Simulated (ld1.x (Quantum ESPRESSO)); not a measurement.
# A PAW potential for Zn, from input to tests, part 2 of 2

Aim: build the potential from the settings below, then test how well it stands in for the atom: other configurations, scattering, ghost states and the plane-wave cutoff that it needs.

ld1.x (Quantum ESPRESSO) 7.5; LDA (PZ), scalar-relativistic. Step numbers count through all parts.

### Step 3. Configuration tests

Zn.test.in

```
 &input
   title='Zn', zed=30., rel=1, dft='PZ', iswitch=2,
   config='[Ar] 3d10 4s1.5 4p0'
 /
 &test
   file_pseudo='Zn.UPF', nconf=10,
   configts(1)='3p6 3d10 4s1.5 4p0',
   configts(2)='3p6 3d10 4s2 4p0',
   configts(3)='3p6 3d10 4s1 4p0',
   configts(4)='3p6 3d10 4s0 4p0',
   configts(5)='3p6 3d8 4s0 4p0',
   configts(6)='3p6 3d9 4s2 4p0',
   configts(7)='3p6 3d9 4s0 4p0',
   configts(8)='3p6 3d9 4s2 4p1',
   configts(9)='3p6 3d10 4s1.5 4p0', lsdts(9)=1,
   configts(10)='3p6 3d10 4s1 4p0', lsdts(10)=1
 /
```

Launch:

```bash
ld1.x < Zn.test.in > Zn.test.out
```

Zn.test.out, the pseudopotential blocks, each with the warnings that came before it:

```text
     Warning: n=3, l=1 expected 1 nodes, found 0
     ---------------------- Testing the pseudopotential ----------------------

     Zn
     scalar relativistic calculation

     atomic number is 30.00   valence charge is 18.00
     dft =SLA  PZ   NOGX NOGC   lsd =0 sic =0 latt =0  beta=0.20 tr2=1.0E-14
     mesh =1201 r(mesh) =  99.36527 xmin = -7.00 dx = 0.01250

     n l     nl             e AE (Ry)        e PS (Ry)    De AE-PS (Ry)
     2 1     3P   1( 6.00)       -6.46253       -6.46254        0.00001
     3 2     3D   1(10.00)       -1.10705       -1.10706        0.00002
     1 0     4S   1( 1.50)       -0.74555       -0.74556        0.00000
     3 1     4P   1( 0.00)       -0.32517       -0.32517        0.00000

     eps = 2.7E-15  iter =  4

     Etot =   -3586.332407 Ry,   -1793.166204 Ha,  -48794.538173 eV
     Etotps =  -446.324875 Ry,    -223.162437 Ha,   -6072.559277 eV

     Ekin =     427.643391 Ry,     213.821695 Ha,    5818.384740 eV
     Encl =   -1046.861323 Ry,    -523.430661 Ha,  -14243.273900 eV
     Ehrt =     310.200858 Ry,     155.100429 Ha,    4220.497675 eV
     Ecxc =    -137.307800 Ry,     -68.653900 Ha,   -1868.167792 eV
     (Ecc =     -48.924344 Ry,     -24.462172 Ha,    -665.649607 eV)

     ---------------------- End of pseudopotential test ----------------------

     ---------------------- Testing the pseudopotential ----------------------

     Zn
     scalar relativistic calculation

     atomic number is 30.00   valence charge is 18.00
     dft =SLA  PZ   NOGX NOGC   lsd =0 sic =0 latt =0  beta=0.20 tr2=1.0E-14
     mesh =1201 r(mesh) =  99.36527 xmin = -7.00 dx = 0.01250

     n l     nl             e AE (Ry)        e PS (Ry)    De AE-PS (Ry)
     2 1     3P   1( 6.00)       -6.11955       -6.11974        0.00019
     3 2     3D   1(10.00)       -0.76600       -0.76615        0.00014
     1 0     4S   1( 2.00)       -0.45758       -0.45755       -0.00002
     3 1     4P   1( 0.00)       -0.09070       -0.09070        0.00000

     eps = 8.8E-15  iter = 10

     Etot =   -3586.632149 Ry,   -1793.316075 Ha,  -48798.616369 eV
     Etotps =  -446.624646 Ry,    -223.312323 Ha,   -6076.637874 eV
     dEtot_ae =      -0.299742 Ry
     dEtot_ps =      -0.299771 Ry,   Delta E=       0.000029 Ry

     Ekin =     427.890823 Ry,     213.945411 Ha,    5821.751227 eV
     Encl =   -1053.228343 Ry,    -526.614172 Ha,  -14329.901626 eV
     Ehrt =     316.235544 Ry,     158.117772 Ha,    4302.603772 eV
     Ecxc =    -137.522670 Ry,     -68.761335 Ha,   -1871.091247 eV
     (Ecc =     -48.924344 Ry,     -24.462172 Ha,    -665.649607 eV)

     ---------------------- End of pseudopotential test ----------------------

     ---------------------- Testing the pseudopotential ----------------------

     Zn
     scalar relativistic calculation

     atomic number is 30.00   valence charge is 18.00
     dft =SLA  PZ   NOGX NOGC   lsd =0 sic =0 latt =0  beta=0.20 tr2=1.0E-14
     mesh =1201 r(mesh) =  99.36527 xmin = -7.00 dx = 0.01250

     n l     nl             e AE (Ry)        e PS (Ry)    De AE-PS (Ry)
     2 1     3P   1( 6.00)       -6.83712       -6.83693       -0.00019
     3 2     3D   1(10.00)       -1.47867       -1.47853       -0.00014
     1 0     4S   1( 1.00)       -1.05453       -1.05457        0.00005
     3 1     4P   1( 0.00)       -0.58792       -0.58792        0.00000

     eps = 8.7E-15  iter = 10

     Etot =   -3585.883189 Ry,   -1792.941594 Ha,  -48788.426244 eV
     Etotps =  -445.875595 Ry,    -222.937797 Ha,   -6066.446510 eV
     dEtot_ae =       0.449218 Ry
     dEtot_ps =       0.449280 Ry,   Delta E=      -0.000062 Ry

     Ekin =     427.246180 Ry,     213.623090 Ha,    5812.980414 eV
     Encl =   -1039.828000 Ry,    -519.914000 Ha,  -14147.580664 eV
     Ehrt =     303.784339 Ry,     151.892170 Ha,    4133.196493 eV
     Ecxc =    -137.078114 Ry,     -68.539057 Ha,   -1865.042753 eV
     (Ecc =     -48.924344 Ry,     -24.462172 Ha,    -665.649607 eV)

     ---------------------- End of pseudopotential test ----------------------

     Warning: n=2, l=1 expected 0 nodes, found 1
     ---------------------- Testing the pseudopotential ----------------------

     Zn
     scalar relativistic calculation

     atomic number is 30.00   valence charge is 18.00
     dft =SLA  PZ   NOGX NOGC   lsd =0 sic =0 latt =0  beta=0.20 tr2=1.0E-14
     mesh =1201 r(mesh) =  99.36527 xmin = -7.00 dx = 0.01250

     n l     nl             e AE (Ry)        e PS (Ry)    De AE-PS (Ry)
     2 1     3P   1( 6.00)       -7.66275       -7.66211       -0.00063
     3 2     3D   1(10.00)       -2.29479       -2.29429       -0.00050
     1 0     4S   1( 0.00)       -1.70832       -1.70850        0.00018
     3 1     4P   1( 0.00)       -1.15374       -1.15374        0.00000

     eps = 3.8E-15  iter =  9

     Etot =   -3584.503714 Ry,   -1792.251857 Ha,  -48769.657528 eV
     Etotps =  -444.495882 Ry,    -222.247941 Ha,   -6047.674571 eV
     dEtot_ae =       1.828694 Ry
     dEtot_ps =       1.828992 Ry,   Delta E=      -0.000299 Ry

     Ekin =     425.957250 Ry,     212.978625 Ha,    5795.443632 eV
     Encl =   -1024.054606 Ry,    -512.027303 Ha,  -13932.972709 eV
     Ehrt =     290.207999 Ry,     145.103999 Ha,    3948.480971 eV
     Ecxc =    -136.606526 Ry,     -68.303263 Ha,   -1858.626466 eV
     (Ecc =     -48.924344 Ry,     -24.462172 Ha,    -665.649607 eV)

     ---------------------- End of pseudopotential test ----------------------

     ---------------------- Testing the pseudopotential ----------------------

     Zn
     scalar relativistic calculation

     atomic number is 30.00   valence charge is 18.00
     dft =SLA  PZ   NOGX NOGC   lsd =0 sic =0 latt =0  beta=0.20 tr2=1.0E-14
     mesh =1201 r(mesh) =  99.36527 xmin = -7.00 dx = 0.01250

     n l     nl             e AE (Ry)        e PS (Ry)    De AE-PS (Ry)
     2 1     3P   1( 6.00)      -10.90654      -10.92509        0.01855  !
     3 2     3D   1( 8.00)       -5.41473       -5.43216        0.01743  !
     1 0     4S   1( 0.00)       -3.64176       -3.64723        0.00547  !
     3 1     4P   1( 0.00)       -2.87536       -1.36098       -1.51439  !

     eps = 4.6E-16  iter =  9

     Etot =   -3576.930517 Ry,   -1788.465259 Ha,  -48666.618937 eV
     Etotps =  -436.910426 Ry,    -218.455213 Ha,   -5944.469174 eV
     dEtot_ae =       9.401890 Ry
     dEtot_ps =       9.414449 Ry,   Delta E=      -0.012558 Ry

     Ekin =     416.238658 Ry,     208.119329 Ha,    5663.215449 eV
     Encl =    -961.358212 Ry,    -480.679106 Ha,  -13079.944813 eV
     Ehrt =     241.653417 Ry,     120.826708 Ha,    3287.862231 eV
     Ecxc =    -133.444289 Ry,     -66.722144 Ha,   -1815.602041 eV
     (Ecc =     -48.924344 Ry,     -24.462172 Ha,    -665.649607 eV)

     ---------------------- End of pseudopotential test ----------------------

     ---------------------- Testing the pseudopotential ----------------------

     Zn
     scalar relativistic calculation

     atomic number is 30.00   valence charge is 18.00
     dft =SLA  PZ   NOGX NOGC   lsd =0 sic =0 latt =0  beta=0.20 tr2=1.0E-14
     mesh =1201 r(mesh) =  99.36527 xmin = -7.00 dx = 0.01250

     n l     nl             e AE (Ry)        e PS (Ry)    De AE-PS (Ry)
     2 1     3P   1( 6.00)       -7.36821       -7.37146        0.00325
     3 2     3D   1( 9.00)       -1.95762       -1.96027        0.00266
     1 0     4S   1( 2.00)       -1.19109       -1.19094       -0.00014
     3 1     4P   1( 0.00)       -0.67669       -0.67669        0.00000

     eps = 2.5E-15  iter = 12

     Etot =   -3585.294081 Ry,   -1792.647041 Ha,  -48780.411025 eV
     Etotps =  -445.285223 Ry,    -222.642612 Ha,   -6058.414100 eV
     dEtot_ae =       1.038326 Ry
     dEtot_ps =       1.039651 Ry,   Delta E=      -0.001325 Ry

     Ekin =     426.088503 Ry,     213.044251 Ha,    5797.229412 eV
     Encl =   -1030.639493 Ry,    -515.319747 Ha,  -14022.564668 eV
     Ehrt =     295.596645 Ry,     147.798323 Ha,    4021.797244 eV
     Ecxc =    -136.330878 Ry,     -68.165439 Ha,   -1854.876088 eV
     (Ecc =     -48.924344 Ry,     -24.462172 Ha,    -665.649607 eV)

     ---------------------- End of pseudopotential test ----------------------

     ---------------------- Testing the pseudopotential ----------------------

     Zn
     scalar relativistic calculation

     atomic number is 30.00   valence charge is 18.00
     dft =SLA  PZ   NOGX NOGC   lsd =0 sic =0 latt =0  beta=0.20 tr2=1.0E-14
     mesh =1201 r(mesh) =  99.36527 xmin = -7.00 dx = 0.01250

     n l     nl             e AE (Ry)        e PS (Ry)    De AE-PS (Ry)
     2 1     3P   1( 6.00)       -9.18612       -9.19122        0.00511  !
     3 2     3D   1( 9.00)       -3.75316       -3.75757        0.00441
     1 0     4S   1( 0.00)       -2.62200       -2.62271        0.00071
     3 1     4P   1( 0.00)       -1.95557       -1.95557        0.00000

     eps = 6.2E-15  iter =  8

     Etot =   -3581.498312 Ry,   -1790.749156 Ha,  -48728.766951 eV
     Etotps =  -441.488767 Ry,    -220.744383 Ha,   -6006.760678 eV
     dEtot_ae =       4.834096 Ry
     dEtot_ps =       4.836108 Ry,   Delta E=      -0.002012 Ry

     Ekin =     422.247127 Ry,     211.123563 Ha,    5744.964827 eV
     Encl =    -995.306624 Ry,    -497.653312 Ha,  -13541.836489 eV
     Ehrt =     266.744380 Ry,     133.372190 Ha,    3629.242178 eV
     Ecxc =    -135.173650 Ry,     -67.586825 Ha,   -1839.131194 eV
     (Ecc =     -48.924344 Ry,     -24.462172 Ha,    -665.649607 eV)

     ---------------------- End of pseudopotential test ----------------------

     BEWARE! Errors in PS-KS equations
     Warning: n=1, l=0 expected 0 nodes, found 1
     ---------------------- Testing the pseudopotential ----------------------

     Zn
     scalar relativistic calculation

     atomic number is 30.00   valence charge is 18.00
     dft =SLA  PZ   NOGX NOGC   lsd =0 sic =0 latt =0  beta=0.20 tr2=1.0E-14
     mesh =1201 r(mesh) =  99.36527 xmin = -7.00 dx = 0.01250

     n l     nl             e AE (Ry)        e PS (Ry)    De AE-PS (Ry)
     2 1     3P   1( 6.00)       -6.76412       -7.37146        0.60734  !
     3 2     3D   1( 9.00)       -1.35532       -1.96027        0.60495  !
     1 0     4S   1( 2.00)       -0.65219       -1.19094        0.53876  !
     3 1     4P   1( 1.00)       -0.20196       -0.20196        0.00000

     eps = 6.8E-15  iter = 32

     Etot =   -3585.724055 Ry,   -1792.862027 Ha,  -48786.261111 eV
     Etotps =  -445.487188 Ry,    -222.743594 Ha,   -6061.161975 eV
     dEtot_ae =       0.608353 Ry
     dEtot_ps =       0.837686 Ry,   Delta E=      -0.229333 Ry

     Ekin =     425.886538 Ry,     212.943269 Ha,    5794.481536 eV
     Encl =   -1030.639493 Ry,    -515.319747 Ha,  -14022.564667 eV
     Ehrt =     295.596645 Ry,     147.798323 Ha,    4021.797244 eV
     Ecxc =    -136.330878 Ry,     -68.165439 Ha,   -1854.876088 eV
     (Ecc =     -48.924344 Ry,     -24.462172 Ha,    -665.649607 eV)

     ---------------------- End of pseudopotential test ----------------------

     ---------------------- Testing the pseudopotential ----------------------

     Zn
     scalar relativistic calculation

     atomic number is 30.00   valence charge is 18.00
     dft =SLA  PZ   NOGX NOGC   lsd =1 sic =0 latt =0  beta=0.20 tr2=1.0E-14
     mesh =1201 r(mesh) =  99.36527 xmin = -7.00 dx = 0.01250

     n l     nl             e AE (Ry)        e PS (Ry)    De AE-PS (Ry)
     2 1     3P   1( 3.00)       -6.46247       -6.46249        0.00002
     3 2     3D   1( 5.00)       -1.10927       -1.10929        0.00002
     1 0     4S   1( 1.00)       -0.75951       -0.75951        0.00000
     3 1     4P   1( 0.00)       -0.33613       -0.33613        0.00000
     2 1     3P   2( 3.00)       -6.46086       -6.46087        0.00001
     3 2     3D   2( 5.00)       -1.10307       -1.10309        0.00002
     1 0     4S   2( 0.50)       -0.72924       -0.72924        0.00000
     3 1     4P   2( 0.00)       -0.31226       -0.31226        0.00000

     eps = 4.8E-15  iter = 11

     Etot =   -3586.336179 Ry,   -1793.168089 Ha,  -48794.589484 eV
     Etotps =  -446.328643 Ry,    -223.164321 Ha,   -6072.610547 eV
     dEtot_ae =      -0.003771 Ry
     dEtot_ps =      -0.003768 Ry,   Delta E=      -0.000003 Ry

     Ekin =     427.649055 Ry,     213.824528 Ha,    5818.461810 eV
     Encl =   -1046.879679 Ry,    -523.439839 Ha,  -14243.523643 eV
     Ehrt =     310.214764 Ry,     155.107382 Ha,    4220.686878 eV
     Ecxc =    -137.312783 Ry,     -68.656392 Ha,   -1868.235592 eV
     (Ecc =     -48.924344 Ry,     -24.462172 Ha,    -665.649607 eV)

     ---------------------- End of pseudopotential test ----------------------

     ---------------------- Testing the pseudopotential ----------------------

     Zn
     scalar relativistic calculation

     atomic number is 30.00   valence charge is 18.00
     dft =SLA  PZ   NOGX NOGC   lsd =1 sic =0 latt =0  beta=0.20 tr2=1.0E-14
     mesh =1201 r(mesh) =  99.36527 xmin = -7.00 dx = 0.01250

     n l     nl             e AE (Ry)        e PS (Ry)    De AE-PS (Ry)
     2 1     3P   1( 3.00)       -6.83491       -6.83476       -0.00015
     3 2     3D   1( 5.00)       -1.48160       -1.48150       -0.00010
     1 0     4S   1( 1.00)       -1.08507       -1.08512        0.00005
     3 1     4P   1( 0.00)       -0.61408       -0.61408        0.00000
     2 1     3P   2( 3.00)       -6.83131       -6.83114       -0.00017
     3 2     3D   2( 5.00)       -1.46749       -1.46737       -0.00012
     1 0     4S   2( 0.00)       -1.00933       -1.00939        0.00006
     3 1     4P   2( 0.00)       -0.54694       -0.54694        0.00000

     eps = 5.1E-15  iter = 11

     Etot =   -3585.901422 Ry,   -1792.950711 Ha,  -48788.674322 eV
     Etotps =  -445.893831 Ry,    -222.946915 Ha,   -6066.694624 eV
     dEtot_ae =       0.430985 Ry
     dEtot_ps =       0.431044 Ry,   Delta E=      -0.000059 Ry

     Ekin =     427.275359 Ry,     213.637680 Ha,    5813.377416 eV
     Encl =   -1039.913478 Ry,    -519.956739 Ha,  -14148.743651 eV
     Ehrt =     303.846775 Ry,     151.923388 Ha,    4134.045982 eV
     Ecxc =    -137.102488 Ry,     -68.551244 Ha,   -1865.374372 eV
     (Ecc =     -48.924344 Ry,     -24.462172 Ha,    -665.649607 eV)

     ---------------------- End of pseudopotential test ----------------------
```

1 test gave no usable energy difference (3p6 3d9 4s2 4p1).

Energies count from the reference configuration 3p6 3d10 4s1.5 4p0; the error is all-electron less pseudo. Spin-polarised rows fill open shells by Hund's rule and count from the unpolarised reference. A star marks tests that logged a warning.

```tsv
valence configuration	charge	ΔE all-electron (eV)	error AE − PS (meV)
3p6 3d10 4s2 4p0	0	-4.078	+0.4
3p6 3d10 4s1 4p0	+1	6.112	-0.8
3p6 3d10 4s0 4p0 *	+2	24.881	-4.1
3p6 3d8 4s0 4p0	+4	127.919	-171
3p6 3d9 4s2 4p0	+1	14.127	-18
3p6 3d9 4s0 4p0	+3	65.771	-27
3p6 3d10 4s1.5 4p0 (spin-polarised)	+0.5	-0.051	0.0
3p6 3d10 4s1 4p0 (spin-polarised)	+1	5.864	-0.8
```

### Step 4. Logarithmic derivatives

Taken from the files of the generation run. The phase is arctan(r·u′/u) with u = r·R, unwrapped, with energies in Ry. A pole is an energy at which the radial function vanishes at the test radius. The pseudo phase is shifted by a multiple of π to meet the all-electron one at the reference energy. Levels narrower than the energy grid can be missing from the poles. Left out: s, where the overlap operator is not positive , so their phases aren't trusted. The last column is the largest difference on the grid between −1 and +1 Ry.

| channel | radius (bohr) | reference (Ry) | poles AE | poles PS | window around the reference with phases within 0.05 rad (Ry) | largest difference near zero (rad) |
| --- | --- | --- | --- | --- | --- | --- |
| p | 2.44 | -0.33 | -6.46, 2.14 | -6.46, 2.10 | below 4.4 | 0.002 |
| d | 2.44 | -1.11 | -1.02, 4.22 | -1.02, 4.22 | the whole range | 0.000 |

Phases (rad) along the scan:

```csv
E (Ry),p AE,p PS,d AE,d PS
-8.00,1.417,1.417,1.426,1.426
-7.52,1.412,1.412,1.421,1.421
-7.04,1.404,1.404,1.416,1.416
-6.56,1.382,1.382,1.411,1.411
-6.08,-1.744,-1.744,1.405,1.405
-5.60,-1.755,-1.755,1.398,1.398
-5.12,-1.766,-1.766,1.390,1.390
-4.64,-1.778,-1.778,1.380,1.380
-4.16,-1.793,-1.793,1.369,1.369
-3.68,-1.810,-1.810,1.356,1.356
-3.20,-1.833,-1.833,1.340,1.340
-2.72,-1.862,-1.863,1.319,1.319
-2.24,-1.904,-1.904,1.288,1.288
-1.76,-1.966,-1.967,1.232,1.232
-1.28,-2.073,-2.074,0.912,0.911
-0.80,-2.294,-2.295,-1.778,-1.778
-0.32,-2.877,-2.877,-1.910,-1.910
0.16,-3.866,-3.866,-2.030,-2.030
0.64,-4.346,-4.348,-2.231,-2.232
1.12,-4.538,-4.540,-2.694,-2.695
1.60,-4.639,-4.642,-3.595,-3.596
2.08,-4.706,-4.710,-4.191,-4.192
2.56,-4.757,-4.763,-4.437,-4.438
3.04,-4.802,-4.812,-4.561,-4.561
3.52,-4.849,-4.865,-4.637,-4.637
4.00,-4.903,-4.931,-4.691,-4.691
4.48,-4.976,-5.032,-4.735,-4.736
4.96,-5.092,-5.230,-4.776,-4.776
```

### Step 5. Cutoff and ghost test in a Bessel basis

This step uses the generator's waves and projectors in a separate script. Basis: spherical Bessel functions vanishing at 20 bohr, q² up to the cutoff; potential fixed at the reference.

No cutoffs are read. The overlap operator is not positive in s (lowest eigenvalue -0.015), so the test is not defined there. The ghost test is not conclusive.

### Step 6. Results

The summary covers parts 1 to 2.

| quantity | value |
| --- | --- |
| cutoffs | not determined |
| bound ghosts | not determined |
| largest test error (AE − PS), unpolarised tests | -171 meV, for 3p6 3d8 4s0 4p0 (1 test unsolved) |
| largest phase difference near zero energy, channels read | 0.002 rad |
| lowest eigenvalue of the overlap (Bessel basis) | -0.015 (s) |
| density cutoff estimated by the generator | 543 Ry |

**Reading.** The overlap operator is not positive definite in s, so a plane-wave run would break down once the basis is large enough. The worst unpolarised test, 3p6 3d8 4s0 4p0, is off by 171 meV on 127.9 eV; by total energies transferability rates as fair for so large an energy. That test lies far up in energy; among those under 40 eV, nearer to bonding, the largest error is 18 meV. Of the tests 1 gave no usable energy difference, which is a warning in itself. No cutoffs are read. Ghosts could not be judged. Near zero energy the phases of the channels with partial waves that could be evaluated agree within 0.002 rad.

The calculation behind this needed 4 s (wall time) on one thread (processor not recorded).
